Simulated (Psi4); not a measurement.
# A workflow on C2H5InO (SMILES C[C](=O)[InH2])

Aim: a geometry optimisation (PBE-D3(BJ)/def2-SVP), then the harmonic vibrations of C2H5InO. 

The calculation is run with Psi4 1.11.

**1. Starting point**

C2H5InO: 9 atoms, total charge 0, spin state singlet. SMILES: `C[C](=O)[InH2]`. Geometry: relaxed at PBE0-D4/def2-TZVP. The run starts from this shape.

Bond lengths: C1–C2 1.499 Å, C2–O3 1.209 Å, C2–In4 2.211 Å, C1–H5 1.093 Å, C1–H6 1.095 Å, C1–H7 1.095 Å, In4–H8 1.725 Å, In4–H9 1.725 Å. Some angles: C1–C2–O3 122.1°, C1–C2–In4 127.4°, O3–C2–In4 110.5°, C2–C1–H5 111.2°, C2–C1–H6 109.2°, C2–C1–H7 109.1°, C2–In4–H8 118.8°, C2–In4–H9 118.8°, H5–C1–H6 110.2°, H5–C1–H7 110.2°.

**2. A geometry optimisation at PBE-D3(BJ)/def2-SVP (density fitting, core potential) (run 1)**

Contents of c2h5ino.xyz:

```xyz
9
C2H5InO
C      0.344400     1.188000    -0.839100
C      0.607000    -0.087100    -0.096200
O      1.705800    -0.590300    -0.051600
In    -0.847800    -1.304800     1.038800
H      1.255300     1.565500    -1.309800
H     -0.427200     1.011100    -1.595100
H     -0.058700     1.931600    -0.144300
H     -1.599800    -2.644700     0.254600
H     -0.978900    -1.069400     2.742600
```

Contents of c2h5ino.py:

```python
import psi4

psi4.set_memory(1600000000)
psi4.set_num_threads(1)
psi4.set_output_file('output.dat', False)

with open('c2h5ino.xyz') as f:
    atoms = ''.join(f.readlines()[2:])
mol = psi4.geometry('0 1\n' + atoms + '')

psi4.set_options({
    'reference': 'rks',
    'geom_maxiter': 60,
})

E = psi4.optimize('pbe-d3(bj)/def2-SVP')
print('E =', round(E, 9))
print(mol.to_string(dtype='xyz', units='Angstrom'))
```

Run with:

```bash
$ python c2h5ino.py
```

output.dat:

```text
[...]
    !!!  WARNING: ECP capability is in beta. Please check occupations closely.  !!!
[...]
  Running in c1 symmetry.
[...]
  Nuclear repulsion =  172.106924014638622
[...]
  Multiplicity = 1
[...]
  Nalpha       = 23
  Nbeta        = 23
[...]
    Number of basis functions: 93
[...]
   @DF-RKS iter   1:  -343.87389139345811   -7.89292e-01   8.54012e-03 DIIS/ADIIS
[...]
   @DF-RKS iter   8:  -344.22807905217076   -1.08002e-12   2.24651e-09 DIIS
[...]
    Orbital Energies [Eh]
    ---------------------
    Doubly Occupied:
       1A    -18.774453     2A     -9.984368     3A     -9.916097
       4A     -4.480034     5A     -2.928477     6A     -2.916327
       7A     -2.915993     8A     -0.954812     9A     -0.693377
      10A     -0.687741    11A     -0.685672    12A     -0.684019
      13A     -0.683137    14A     -0.670300    15A     -0.477032
      16A     -0.420587    17A     -0.402163    18A     -0.389855
      19A     -0.364120    20A     -0.333311    21A     -0.310807
      22A     -0.252814    23A     -0.185233
[...]
  @DF-RKS Final Energy:  -344.22807905217076
   => Energetics <=
    Nuclear Repulsion Energy =            170.3273303927854272
    One-Electron Energy =                -882.2359569587199530
    Two-Electron Energy =                 405.3646887515473054
    DFT Exchange-Correlation Energy =     -37.6784447044491912
    Empirical Dispersion Energy =          -0.0056965333342913
    VV10 Nonlocal Energy =                  0.0000000000000000
    Total Energy =                       -344.2280790521707559
[...]
 Multipole Moments:
 ------------------------------------------------------------------------------------
     Multipole            Electronic (a.u.)      Nuclear  (a.u.)        Total (a.u.)
 ------------------------------------------------------------------------------------
 L = 1.  Multiply by 2.5417464519 to convert [e a0] to [Debye]
 Dipole X            :        -34.0073168           33.4133964           -0.5939205
 Dipole Y            :        -31.4358962           32.1667603            0.7308641
 Dipole Z            :         28.4420736          -28.7560723           -0.3139986
 Magnitude           :                                                    0.9927230
[...]
  -Total Gradient:
     Atom            X                  Y                   Z
    ------   -----------------  -----------------  -----------------
       1        0.000089340204    -0.000156470151     0.000041295757
       2       -0.000027665723     0.000178374770    -0.000003718561
       3        0.000016280060    -0.000078451305     0.000004865504
       4        0.000023473237     0.000027210267    -0.000045428379
       5       -0.000028328485     0.000018961721    -0.000004092678
       6       -0.000020311127     0.000009394284     0.000013487046
       7       -0.000026484299    -0.000014748865    -0.000000603792
       8       -0.000018447790    -0.000013422588     0.000032072576
       9       -0.000022309641    -0.000020635301    -0.000003073711
[...]
```

The script printed:

```text
Optimizer: Optimization complete!
E = -344.228079052
9
0 1 C2H5InO
C                     0.778036946459     2.120327659449    -1.537873406043
C                     0.999150040835     0.837477823982    -0.780594865996
O                     2.086249196275     0.283333635450    -0.703432939185
In                   -0.479503397054    -0.394823392525     0.370365968581
H                     1.718482512961     2.482036205443    -2.002222396616
H                     0.001408202615     1.954498894107    -2.314436624472
H                     0.368702792870     2.885643866776    -0.844770521850
H                    -1.160621729093    -1.808299019202    -0.405862694232
H                    -0.529908050222    -0.214174191893     2.110821939440
```

Wall time 86 s (1 thread of AMD EPYC 7R43 (Zen 3), shared host); peak memory 0.71 GiB.

Step by step:

```
step  energy from the first frame kept (eV)  largest force (eV/Å)
   0                                 0.0000                1.2426
   1                                 0.0056                0.6117
   2                                -0.0257                0.3766
   3                                -0.0434                0.0324
   4                                -0.0435                0.0371
   5                                -0.0437                0.0239
   6                                -0.0438                0.0174
   7                                -0.0439                0.0095
```

After the run. Bond lengths: C1–C2 1.506 Å, C2–O3 1.223 Å, C2–In4 2.243 Å, C1–H5 1.109 Å, C1–H6 1.111 Å, C1–H7 1.111 Å, In4–H8 1.751 Å, In4–H9 1.751 Å. Some angles: C1–C2–O3 123.3°, C1–C2–In4 129.0°, O3–C2–In4 107.7°, C2–C1–H5 111.3°, C2–C1–H6 109.1°, C2–C1–H7 109.1°, C2–In4–H8 118.2°, C2–In4–H9 118.2°, H5–C1–H6 110.4°, H5–C1–H7 110.4°.

**3. Vibrational wavenumbers at PBE-D3(BJ)/def2-SVP (density fitting, core potential) (run 2)**

Contents of job.in:

```
memory 1.6 GB

molecule m {
  0 1
  C      0.75499661     2.28938808    -1.63883286
  C      1.17283962    -0.13484708    -0.20778484
  O      3.22716089    -1.18202747    -0.06196979
  In    -1.62140958    -2.46355847     1.96721623
  H      2.53218198     2.97291903    -2.51632529
  H     -0.71261761     1.97601669    -3.10632424
  H     -0.01853254     3.73562572    -0.32905801
  H     -2.90853606    -5.13464099     0.50035790
  H     -1.71666123    -2.12218134     5.25620141
  units bohr
}

set reference rks
set t 298.15
set rotational_symmetry_number 1

frequencies("pbe-d3bj2b/def2-SVP")
```

Run with:

```bash
$ psi4 -i job.in -o job.out -n 1
```

job.out:

```text
[...]
    !!!  WARNING: ECP capability is in beta. Please check occupations closely.  !!!
[...]
  Running in c1 symmetry.
[...]
  Nuclear repulsion =  170.327323844563978
[...]
  Multiplicity = 1
[...]
  Nalpha       = 23
  Nbeta        = 23
[...]
    Number of basis functions: 93
[...]
   @DF-RKS iter   1:  -343.88347711049585   -8.53918e-01   8.42058e-03 ADIIS/DIIS
[...]
   @DF-RKS iter  13:  -344.22807807801109   -1.26192e-11   5.82089e-09 DIIS
[...]
  @DF-RKS Final Energy:  -344.22807807801109
   => Energetics <=
    Nuclear Repulsion Energy =            170.3381512861737974
    One-Electron Energy =                -882.2575947213301788
    Two-Electron Energy =                 405.3758891649542875
    DFT Exchange-Correlation Energy =     -37.6788269421386346
    Empirical Dispersion Energy =          -0.0056968656703436
    VV10 Nonlocal Energy =                  0.0000000000000000
    Total Energy =                       -344.2280780780110945
[...]
  -Total Gradient:
     Atom            X                  Y                   Z
    ------   -----------------  -----------------  -----------------
       1        0.000083949260    -0.000158650022     0.000039282273
       2        0.000004258117     0.000198992365     0.000013433259
       3        0.000006235735    -0.000079712013    -0.000003567023
       4       -0.000051789709    -0.000050827279     0.000227567333
       5       -0.000028555912     0.000017466162    -0.000004476136
       6       -0.000020141670     0.000010642079     0.000012962790
       7       -0.000026262709    -0.000015834042    -0.000000309148
       8        0.000037425670     0.000108033038     0.000140419871
       9       -0.000019355935    -0.000079862937    -0.000390387647
[...]
  ==> Harmonic Vibrational Analysis <==
[...]
  Freq [cm^-1]                 111.0682            114.1878            143.2989
[...]
  IR activ [km/mol]             2.8472              0.0110              1.1312
[...]
  Freq [cm^-1]                 237.2503            242.3739            439.0431
[...]
  IR activ [km/mol]            14.6640              6.9607             24.2533
[...]
  Freq [cm^-1]                 904.2708            924.7858           1085.2220
[...]
  IR activ [km/mol]            12.3499              2.2828             95.1241
[...]
  Freq [cm^-1]                1290.8333           1367.4680           1377.6220
[...]
  IR activ [km/mol]            36.1972             14.8237             20.7135
[...]
  Freq [cm^-1]                1671.0347           1703.1852           1727.3125
[...]
  IR activ [km/mol]            233.0393            297.4311            106.7757
[...]
  Freq [cm^-1]                2953.4069           3051.7748           3073.1922
[...]
  IR activ [km/mol]             5.8141              0.6741             14.1125
[...]
  Total E_0, Enthalpy at 0 [K]                                                         -344.17343018 [Eh]
[...]
  Total H, Enthalpy at  298.15 [K]                                                     -344.16550933 [Eh]
[...]
  Total G, Gibbs energy at  298.15 [K]                                                 -344.20525618 [Eh]
[...]
```

On the terminal:

```text
Warning: used thermodynamics relations inappropriate for low-frequency modes: ['111.0682' '114.1878' '143.2989' '237.2503' '242.3739' '439.0431'
 '455.8009' '546.2223' '568.7289']
```

Run time: 11 min. Hardware: 1 thread of AMD EPYC 7R43 (Zen 3), shared host; peak memory 0.72 GiB.

**4. What came out**

| quantity | value |
| --- | --- |
| run 1, PBE-D3(BJ)/def2-SVP: total energy at the end | -344.22808 Eh |
| run 1, PBE-D3(BJ)/def2-SVP: dipole moment | 2.52 D |
| run 1, PBE-D3(BJ)/def2-SVP: HOMO energy | -5.04 eV |
| run 1, PBE-D3(BJ)/def2-SVP: LUMO energy | -2.38 eV |
| run 1, PBE-D3(BJ)/def2-SVP: HOMO–LUMO gap | 2.66 eV |
| run 1, PBE-D3(BJ)/def2-SVP: dispersion energy | -14.96 kJ/mol |
| run 2, PBE-D3(BJ)/def2-SVP: lowest harmonic wavenumber | 111 cm⁻¹ |
| run 2, PBE-D3(BJ)/def2-SVP: highest harmonic wavenumber | 3073 cm⁻¹ |
| run 2, PBE-D3(BJ)/def2-SVP: zero-point energy | 143.5 kJ/mol |
| run 2, PBE-D3(BJ)/def2-SVP: ideal-gas entropy at 298.15 K (symmetry number 1 as used) | 83.7 cal/(mol K) |

**Reading.** The optimisation (run 1, PBE-D3(BJ)/def2-SVP) took 8 steps and changed the energy by -0.044 eV. All 21 modes (run 2, PBE-D3(BJ)/def2-SVP) are real, so the shape is a minimum at this level.
